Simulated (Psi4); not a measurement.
# C2H6BCl (chlorodimethylborane), step by step

We compute a series of 12 runs (PBE-D4/def2-SVP, PBE0-D4/def2-TZVP, PBE-D4/def2-TZVPP, r2SCAN-D4/def2-TZVPP, B3LYP-D4/def2-TZVPP, PBE0-D4/def2-TZVPP, wB97M-V/def2-TZVPP, CCSD(T)/def2-TZVPP, and more) of C2H6BCl (chlorodimethylborane). 

The calculation is run with Psi4 1.11.

## 1. The structure to begin with

C2H6BCl: 10 atoms, total charge 0, spin state singlet. As SMILES, `CB(C)Cl`. Geometry: relaxed at GFN2-xTB, rattled. The run starts from this shape.

Bond lengths: C1–B2 1.654 Å, B2–C3 1.541 Å, B2–Cl4 1.738 Å, C1–H5 1.036 Å, C1–H6 1.116 Å, C1–H7 1.136 Å, C3–H8 1.125 Å, C3–H9 0.996 Å, C3–H10 1.098 Å. Some angles: C1–B2–C3 122.9°, C1–B2–Cl4 116.3°, C3–B2–Cl4 120.3°, B2–C1–H5 111.8°, B2–C1–H6 103.2°, B2–C1–H7 114.8°, B2–C3–H8 106.5°, B2–C3–H9 115.1°, B2–C3–H10 112.2°, H5–C1–H6 107.7°.

## 2. A geometry optimisation at PBE-D4/def2-SVP (density fitting) (run 1)

Contents of input.inp:

```
memory 4400 MB

molecule system {
  0 1
  C     -0.289927     1.144650    -0.823127
  B     -0.310932    -0.395795    -0.221473
  C      0.577333    -0.846426     0.954623
  Cl    -1.238275    -1.561212    -1.117658
  H      0.672754     1.459682    -1.041061
  H     -0.662317     1.757934     0.031587
  H     -1.025208     1.336216    -1.667692
  H     -0.103816    -1.347238     1.696900
  H      1.260431    -1.535053     0.727670
  H      1.164091    -0.018237     1.372388
  symmetry c1
}

set {
  basis                   def2-SVP
  scf_type                df
  geom_maxiter            60
  max_force_g_convergence 0.0005
}

result, w = opt("pbe-d4", return_wfn=True)
```

Launch:

```sh
$ psi4 -i input.inp -o input.out -n 2
```

input.out:

```text
Psi4 1.11 release

gradient() will perform analytic gradient computation.

   => Loading Basis Set <=

    Name: DEF2-SVP
    Role: ORBITAL
    Keyword: BASIS

   => PBE-D4(BJ,EEQ)ATM: Empirical Dispersion <=

        a1 =       0.385750
        a2 =       4.806885
       alp =      16.000000
        s6 =       1.000000
        s8 =       0.959481
        s9 =       1.000000
        ga =       3.000000
        gc =       2.000000
        wf =       6.000000

         ---------------------------------------------------------
                                   SCF
                              RKS Reference
                        2 Threads,   4196 MiB Core
         ---------------------------------------------------------

  ==> Geometry <==

    Molecular point group: c1
    Full point group: C1

    Geometry (in Angstrom), charge = 0, multiplicity = 1:

       Center              X                  Y                   Z               Mass
    ------------   -----------------  -----------------  -----------------  -----------------
         C            0.261985077200     1.851078343712    -0.312572311828    12.000000000000
         B            0.240980077200     0.310633343712     0.289081688172    11.009305360000
         C            1.129245077200    -0.139997656288     1.465177688172    12.000000000000
[... 6 lines of this table left out ...]
         H            1.716003077200     0.688191343712     1.882942688172     1.007825032230

  Running in c1 symmetry.

  Rotational constants: A =      0.24308  B =      0.14997  C =      0.09590 [cm^-1]
  Rotational constants: A =   7287.47036  B =   4495.87338  C =   2874.95323 [MHz]
  Nuclear repulsion =  140.291137303985010

  Charge       = 0
  Multiplicity = 1
  Electrons    = 40
  Nalpha       = 20
  Nbeta        = 20

  ==> Algorithm <==

  SCF Algorithm Type is DF.
  DIIS enabled.
  MOM disabled.
  Fractional occupation disabled.
  Guess Type is SAD.
  Energy threshold   = 1.00e-08
  Density threshold  = 1.00e-08
  Integral threshold = 1.00e-12

  ==> Primary Basis <==

  Basis Set: DEF2-SVP
    Blend: DEF2-SVP
    Number of shells: 44
    Number of basis functions: 90
    Number of Cartesian functions: 94
    Spherical Harmonics?: true
    Max angular momentum: 2

  ==> DFT Potential <==

   => LibXC <=

    Version 7.1.2

   => Composite Functional: PBE-D4BJEEQATM <=

    PBE GGA Exchange-Correlation Functional

    Deriv               =              1
    GGA                 =           TRUE
    Meta                =          FALSE

    Exchange Hybrid     =          FALSE
    MP2 Hybrid          =          FALSE

   => Exchange Functionals <=

    1.0000     XC_GGA_X_PBE

   => Correlation Functionals <=

    1.0000     XC_GGA_C_PBE

   => LibXC Density Thresholds  <==

    XC_GGA_C_PBE:  1.00E-12
    XC_GGA_X_PBE:  1.00E-15

   => Molecular Quadrature <=

    Radial Scheme          =       TREUTLER
    Pruning Scheme         =           NONE
    Nuclear Scheme         =       TREUTLER

    Blocking Scheme        =         OCTREE
    BS radius alpha        =              1
    Pruning alpha          =              1
    Radial Points          =             75
    Spherical Points       =            302
    Total Points           =         214131
    Total Blocks           =           1638
    Max Points             =            256
    Max Functions          =             89
    Weights Tolerance      =       1.00E-15

   => Loading Basis Set <=

    Name: (DEF2-SVP AUX)
    Role: JKFIT
    Keyword: DF_BASIS_SCF

  ==> Integral Setup <==

  DFHelper Memory: AOs need 0.031 GiB; user supplied 2.621 GiB.
  SCF_SUBTYPE=INCORE selected. In-core MEM_DF algorithm will be used.
  Using in-core AOs.

  ==> MemDFJK: Density-Fitted J/K Matrices <==

    J tasked:                   Yes
    K tasked:                    No
    wK tasked:                   No
    Memory [MiB]:              2683
    Algorithm:                 Core
    Schwarz Cutoff:           1E-12
    Mask sparsity (%):       1.0370
    Fitting Condition:        1E-10

   => Auxiliary Basis Set <=

  Basis Set: (DEF2-SVP AUX)
    Blend: DEF2-UNIVERSAL-JKFIT
    Number of shells: 149
    Number of basis functions: 461
    Number of Cartesian functions: 542
    Spherical Harmonics?: true
    Max angular momentum: 4

  Cached 100.0% of DFT collocation blocks in 0.452 [GiB].

  Minimum eigenvalue in the overlap matrix is 5.7726695295E-03.
  Reciprocal condition number of the overlap matrix is 9.9064988183E-04.
    Using symmetric orthogonalization.

  ==> Pre-Iterations <==

  SCF Guess: Superposition of Atomic Densities via on-the-fly atomic UHF (no occupation information).

   -------------------------
    Irrep   Nso     Nmo
   -------------------------
     A         90      90
   -------------------------
    Total      90      90
   -------------------------

  ==> Iterations <==

                           Total Energy        Delta E     RMS |[F,P]|

[... 1 line left out ...]
   @DF-RKS iter   1:  -563.73010228470787    1.21433e-01   1.17684e-02 DIIS/ADIIS
[... 2 lines left out ...]
   @DF-RKS iter   4:  -564.33772264191566   -3.09643e-03   1.19916e-03 DIIS/ADIIS
[... 2 lines left out ...]
   @DF-RKS iter   7:  -564.34462490976500   -9.23291e-06   1.35825e-05 DIIS
[... 2 lines left out ...]
   @DF-RKS iter  10:  -564.34462572860934   -2.30148e-09   8.30625e-08 DIIS
[... 2 lines left out ...]
  Energy and wave function converged.
[... 38 lines left out ...]
    Nuclear Repulsion Energy =            140.2911373039850105
[... 2 lines left out ...]
    DFT Exchange-Correlation Energy =     -45.0522453749457625
[... 2 lines left out ...]
    Total Energy =                       -564.3446257286469745
[... 16 lines left out ...]
 Dipole Z            :         -3.8654872            4.2016256            0.3361384
[... 123 lines left out ...]
	Measures of convergence in internal coordinates in au.
[... 87 lines left out ...]
    Weights Tolerance      =       1.00E-15
[... 53 lines left out ...]
   @DF-RKS iter   1:  -564.36339776945056   -3.09685e-02   5.06786e-04 DIIS/ADIIS
[... 2 lines left out ...]
   @DF-RKS iter   4:  -564.36472430281367   -3.34080e-05   1.50585e-05 DIIS
[... 2 lines left out ...]
   @DF-RKS iter   7:  -564.36472540614193   -4.99199e-09   3.60511e-07 DIIS
[... 2 lines left out ...]
   @DF-RKS iter  10:  -564.36472540678562   -2.61480e-12   3.88741e-09 DIIS
[... 13 lines left out ...]
  @DF-RKS Final Energy:  -564.36472540678562
[... 5 lines left out ...]
    Two-Electron Energy =                 392.7128759052099554
[... 2 lines left out ...]
    VV10 Nonlocal Energy =                  0.0000000000000000
[... 16 lines left out ...]
 Dipole Y            :         -5.6774522            5.9593361            0.2818839
[... 91 lines left out ...]
	                                 ==> Convergence Check <==
[... 8 lines left out ...]
	  Convergence Criteria              o    5.00e-04 *             o             o             o
[... 108 lines left out ...]
   @DF-RKS iter   0:  -564.35913523250201   -5.64359e+02   1.12123e-03
[... 2 lines left out ...]
   @DF-RKS iter   3:  -564.36590481331154   -2.49869e-04   3.78049e-05 DIIS
[... 2 lines left out ...]
   @DF-RKS iter   6:  -564.36591150119364   -4.05277e-08   4.60211e-07 DIIS
[... 2 lines left out ...]
   @DF-RKS iter   9:  -564.36591150228651   -1.36424e-12   6.51216e-09 DIIS
[... 13 lines left out ...]
  @DF-RKS Final Energy:  -564.36591150228651
[... 5 lines left out ...]
    Two-Electron Energy =                 392.6392219412086320
[... 2 lines left out ...]
    VV10 Nonlocal Energy =                  0.0000000000000000
[... 16 lines left out ...]
 Dipole Y            :         -5.6424374            5.9696097            0.3271723
[... 91 lines left out ...]
	                                 ==> Convergence Check <==
[... 8 lines left out ...]
	  Convergence Criteria              o    5.00e-04 *             o             o             o
[... 102 lines left out ...]
   @DF-RKS iter   0:  -564.35715133784606   -5.64357e+02   9.70964e-04
[... 2 lines left out ...]
   @DF-RKS iter   3:  -564.36606843454319   -7.21736e-05   1.70224e-05 DIIS
[... 2 lines left out ...]
   @DF-RKS iter   6:  -564.36606969600246   -5.10590e-09   3.79763e-07 DIIS
[... 2 lines left out ...]
   @DF-RKS iter   9:  -564.36606969671448   -1.02318e-12   6.14795e-09 DIIS
[... 13 lines left out ...]
  @DF-RKS Final Energy:  -564.36606969671448
[... 5 lines left out ...]
    Two-Electron Energy =                 392.4828151312802902
[... 2 lines left out ...]
    VV10 Nonlocal Energy =                  0.0000000000000000
[... 16 lines left out ...]
 Dipole Y            :         -5.6098136            5.9699832            0.3601695
[... 91 lines left out ...]
	                                 ==> Convergence Check <==
[... 8 lines left out ...]
	  Convergence Criteria              o    5.00e-04 *             o             o             o
[... 102 lines left out ...]
   @DF-RKS iter   0:  -564.36507002625899   -5.64365e+02   3.95960e-04
[... 2 lines left out ...]
   @DF-RKS iter   3:  -564.36624437424223   -1.60181e-05   9.41339e-06 DIIS
[... 2 lines left out ...]
   @DF-RKS iter   6:  -564.36624479711395   -2.50770e-09   1.09938e-07 DIIS
[... 2 lines left out ...]
  Energy and wave function converged.
[... 19 lines left out ...]
    Virtual:

      21A     -0.057507    22A      0.034131    23A      0.075013
      24A      0.083278    25A      0.100456    26A      0.104943
      27A      0.113858    28A      0.140907    29A      0.199604
[... 19 lines of this table left out ...]
      87A      2.829601    88A      2.832964    89A      2.837573
      90A      2.875290

    Final Occupation by Irrep:
              A
    DOCC [    20 ]
    NA   [    20 ]
    NB   [    20 ]

  @DF-RKS Final Energy:  -564.36624479717159

   => Energetics <=

    Nuclear Repulsion Energy =            139.1558002680836523
    One-Electron Energy =               -1050.9551215120852703
    Two-Electron Energy =                 392.4356848553397867
    DFT Exchange-Correlation Energy =     -44.9961679366033778
    Empirical Dispersion Energy =          -0.0064404719064140
    VV10 Nonlocal Energy =                  0.0000000000000000
    Total Energy =                       -564.3662447971715892

Computation Completed

Properties will be evaluated at   0.000000,   0.000000,   0.000000 [a0]

Properties computed using the SCF density matrix

 Multipole Moments:

 ------------------------------------------------------------------------------------
     Multipole            Electronic (a.u.)      Nuclear  (a.u.)        Total (a.u.)
 ------------------------------------------------------------------------------------

 L = 1.  Multiply by 2.5417464519 to convert [e a0] to [Debye]
 Dipole X            :         -4.6699618            4.9820304            0.3120687
 Dipole Y            :         -5.6348015            5.9840909            0.3492894
 Dipole Z            :         -3.8922769            4.1747592            0.2824823
 Magnitude           :                                                    0.5469791

 ------------------------------------------------------------------------------------

	total time  =          4 seconds =       0.07 minutes

         ------------------------------------------------------------
                                   SCF GRAD
         ------------------------------------------------------------

  ==> Geometry <==

    Molecular point group: c1
    Full point group: C1

    Geometry (in Angstrom), charge = 0, multiplicity = 1:

       Center              X                  Y                   Z               Mass
    ------------   -----------------  -----------------  -----------------  -----------------
         C            0.250223931661     1.835325013080    -0.296259824060    12.000000000000
         B            0.287487320945     0.357263347051     0.228320966307    11.009305360000
         C            1.159548096850    -0.113382105058     1.449091039467    12.000000000000
[... 6 lines of this table left out ...]
         H            1.739283528335     0.703442404094     1.922211903462     1.007825032230

  Nuclear repulsion =  139.155800268083624

   => Molecular Quadrature <=

    Radial Scheme          =       TREUTLER
    Pruning Scheme         =           NONE
    Nuclear Scheme         =       TREUTLER

    Blocking Scheme        =         OCTREE
    BS radius alpha        =              1
    Pruning alpha          =              1
    Radial Points          =             75
    Spherical Points       =            302
    Total Points           =         214256
    Total Blocks           =           1643
    Max Points             =            256
    Max Functions          =             89
    Weights Tolerance      =       1.00E-15

  -Total Gradient:
     Atom            X                  Y                   Z
    ------   -----------------  -----------------  -----------------
       1        0.000179204805     0.000496490554     0.000198625552
       2       -0.000696070331    -0.000242128500    -0.000098337388
       3        0.000583441879    -0.000341569730    -0.000205344912
[... 6 lines of this table left out ...]
      10       -0.000198246422     0.000103091864     0.000036220889

	total time  =          2 seconds =       0.03 minutes

    			-----------------------------------------

    			 OPTKING 3.0: for geometry optimizations

    			        with contributions from

    			-----------------------------------------

	                            ===> Fragment 1 <==

	 Z (Atomic Numbers)          Masses                          Geom
	       6.000000            12.000000          0.47285470  3.46826163 -0.55984993
	       5.000000            11.009305          0.54327230  0.67512988  0.43146410
	       6.000000            12.000000          2.19122833 -0.21426113  2.73838520
[... 6 lines of this table left out ...]
	       1.000000             1.007825          3.28676952  1.32931349  3.63245405

	 - Coordinate -           - BOHR/RAD -       - ANG/DEG -
	 R(1,2)           =         2.964666           1.568834
	 R(1,5)           =         2.101710           1.112177
	 R(1,6)           =         2.104802           1.113813
[... 32 lines of this table left out ...]
	 D(4,2,3,10)      =         3.164661         181.321713

	        --- Internal Coordinate Step in ANG or DEG, aJ/ANG or AJ/DEG ---
	-------------------------------------------------------------------------------
	           Coordinate      Previous         Force          Change          New
	           ----------      --------        ------          ------        ------
	               R(1,2)       1.56883       -0.00360       -0.00112       1.56771
	               R(1,5)       1.11218        0.00071        0.00019       1.11237
	               R(1,6)       1.11381        0.00087        0.00013       1.11394
[... 32 lines of this table left out ...]
	          D(4,2,3,10)     181.32171       -0.00001        0.01354     181.33526
	-------------------------------------------------------------------------------

	                                 ==> Convergence Check <==

	Measures of convergence in internal coordinates in au.

	Criteria marked as inactive (o), active & met (*), and active & unmet ( ).

	----------------------------------------------------------------------------------------------
	   Step    Total Energy     Delta E     Max Force     RMS Force      Max Disp      RMS Disp
	----------------------------------------------------------------------------------------------
	  Convergence Criteria              o    5.00e-04 *             o             o             o
	----------------------------------------------------------------------------------------------
	     5    -564.36624480   -1.75e-04 o    4.38e-04 *    1.61e-04 o    5.74e-03 o    2.22e-03 o  ~
	----------------------------------------------------------------------------------------------

Next Geometry in Ang
	Fragment 1 (Ang)

	    C   0.2502290958   1.8348205723  -0.2967697829
	    B   0.2890309688   0.3582363749   0.2285058313
	    C   1.1586524102  -0.1124132579   1.4501161348
[... 6 lines of this table left out ...]
	    H   1.7390219367   0.7027794577   1.9253237377

    Final optimized geometry and variables:
    Molecular point group: c1
    Full point group: C1

    Geometry (in Angstrom), charge = 0, multiplicity = 1:

    C            0.250223931661     1.835325013080    -0.296259824060
    B            0.287487320945     0.357263347051     0.228320966307
    C            1.159548096850    -0.113382105058     1.449091039467
[... 6 lines of this table left out ...]
    H            1.739283528335     0.703442404094     1.922211903462

    Psi4 run time: 0:00:40.17

[set-up sections that repeat, and orbital energies of the middle runs, are left out above]
```

The script printed:

```text
Optimizer: Optimization complete!
```

Wall time 42 s (2 threads of Intel Xeon Platinum 8259CL at 2.50GHz (Skylake/Cascade Lake), shared host); peak memory 0.86 GiB.

Steps, from the record of the run:

| step | energy from the first frame kept (eV) | largest force (eV/Å) |
| --- | --- | --- |
| 0 | 0.0000 | 5.1343 |
| 1 | -0.5469 | 1.0662 |
| 2 | -0.5792 | 0.3396 |
| 3 | -0.5835 | 0.3439 |
| 4 | -0.5883 | 0.0382 |

After the run. Bond lengths: C1–B2 1.569 Å, B2–C3 1.572 Å, B2–Cl4 1.784 Å, C1–H5 1.112 Å, C1–H6 1.114 Å, C1–H7 1.106 Å, C3–H8 1.112 Å, C3–H9 1.112 Å, C3–H10 1.108 Å. Some angles: C1–B2–C3 123.7°, C1–B2–Cl4 118.9°, C3–B2–Cl4 117.4°, B2–C1–H5 110.0°, B2–C1–H6 108.4°, B2–C1–H7 115.3°, B2–C3–H8 110.4°, B2–C3–H9 110.2°, B2–C3–H10 113.6°, H5–C1–H6 104.8°.

(Continued in part 2 of 3.)
